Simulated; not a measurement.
# CH3GaS + H2: a complex and its separated parts

The complex below is one end of an elementary step. How strongly is it bound against its free parts?

Method: PBE0-D4/def2-TZVP structures, single points in def2-TZVPP, no counterpoise correction; program: unnamed code, Gaussian basis.

Levels: SPW92, PBE-D4, BLYP-D4, r2SCAN-D4, B97M-V, PBE0-D4, B3LYP-D4, r2SCAN0-D4, BHLYP-D4, CAM-B3LYP-D4, wB97X-V, wB97M-V, B2PLYP, PBE-QIDH, RPA on PBE, Hartree-Fock, MP2, CCSD, CCSD(T).

Correlated methods freeze the cores. Filled d shells of the heavier atoms are correlated. B3LYP uses VWN-RPA correlation. B2PLYP carries no dispersion term here.

11 further runs of the same task are left out: 11 set aside as unsound or not needed.

**1. Where the work starts**

The complex: 8 atoms, charge 0, spin multiplicity 1.

Atoms are counted from 1 here; the program's logs count them from 0.

Bond lengths: Ga1–S3 2.011 Å, Ga1–C5 1.931 Å, H2–H4 0.748 Å, C5–H6 1.091 Å, C5–H7 1.091 Å, C5–H8 1.091 Å. Angles: S3–Ga1–C5 180.0°, Ga1–C5–H6 110.1°, Ga1–C5–H7 109.6°, Ga1–C5–H8 109.6°, H6–C5–H7 109.2°, H6–C5–H8 109.2°, H7–C5–H8 109.1°.

Coordinates:

| atom | x (Å) | y (Å) | z (Å) |
| --- | --- | --- | --- |
| Ga1 | 0.6465 | -0.4301 | 0.9365 |
| H2 | -0.4695 | -1.2937 | -2.0985 |
| S3 | 1.6323 | -2.0999 | 1.4688 |
| H4 | -0.0644 | -1.7899 | -1.7118 |
| C5 | -0.3000 | 1.1740 | 0.4259 |
| H6 | -0.2329 | 1.9174 | 1.2211 |
| H7 | -1.3493 | 0.9384 | 0.2434 |
| H8 | 0.1375 | 1.5837 | -0.4854 |

Its parts: CH3GaS holds atoms 1, 3, 5, 6, 7, 8; H2 holds atoms 2, 4. Each part counts its atoms afresh in its own runs.

**2. Relaxing CH3GaS alone**

The input, relax-a/in.yaml:

```yaml
crystal:
  periodic: [false, false, false]
  atoms:
    - {symbol: Ga, position_ang: [0.646546, -0.430078, 0.936519]}
    - {symbol: S, position_ang: [1.632276, -2.099933, 1.468788]}
    - {symbol: C, position_ang: [-0.300035, 1.174045, 0.425940]}
    - {symbol: H, position_ang: [-0.232917, 1.917404, 1.221088]}
    - {symbol: H, position_ang: [-1.349306, 0.938373, 0.243433]}
    - {symbol: H, position_ang: [0.137486, 1.583744, -0.485402]}
basis:
  gaussian: {orbitals: def2-TZVP}
hamiltonian: {xc: pbe0, dispersion: d4}
relax: {f_tol: 0.005, max_steps: 200}
```

The command line of these runs was not kept.

Further steps of the session: Relaxing H2 alone; wB97M-V/def2-TZVPP; CCSD(T)/def2-TZVPP; Vibrations of CH3GaS; Vibrations of H2.

Before running it: what results should come out? Wanted: complex less parts, CCSD(T)/def2-TZVPP; with zero-point energy; largest T1 diagnostic.

The runs gave:

| quantity | value |
| --- | --- |
| complex less parts, CCSD(T)/def2-TZVPP | -0.67 kcal/mol |
| with zero-point energy | +0.33 kcal/mol |
| largest T1 diagnostic | 0.016 |

What this shows: At CCSD(T) the complex lies 0.67 kcal/mol below its parts. Among the functionals BLYP-D4 lands nearest to CCSD(T) (-0.02 kcal/mol) and SPW92 farthest (-1.13 kcal/mol). By rung, the mean size of the error is: LDA 1.13, GGA 0.26, meta-GGA 0.15, hybrid 0.27, range-separated hybrid 0.23, double hybrid 0.24 kcal/mol. PBE-D4 gives a relative energy 0.49 kcal/mol too low, an error of 74 % of the reference. No counterpoise was applied, and triple zeta lacks some correlation, so the CCSD(T) reference has a basis error of its own, and close matches with it are partly luck.

Run times: 97 of the runs behind this (inputs of 2 to 8 atoms) needed 0.1 to 61 s of wall time each (median 2.4 s), on 4 threads (processor not recorded). Among them: BLYP-D4/def2-TZVPP (5 runs), 0.1 to 1.4 s each; BHLYP-D4/def2-TZVPP (5 runs), 0.1 to 1.8 s each; r2SCAN-D4/def2-TZVPP (5 runs), 0.36 to 3.3 s each; r2SCAN0-D4/def2-TZVPP (5 runs), 0.36 to 3.4 s each; wB97M-V/def2-TZVPP (5 runs), 0.2 to 6 s each; PBE0-D4/def2-TZVP vibrational analysis (5 runs), 0.2 to 61 s each. The times give a sense of scale, and aren't a controlled comparison. The program was a development build.
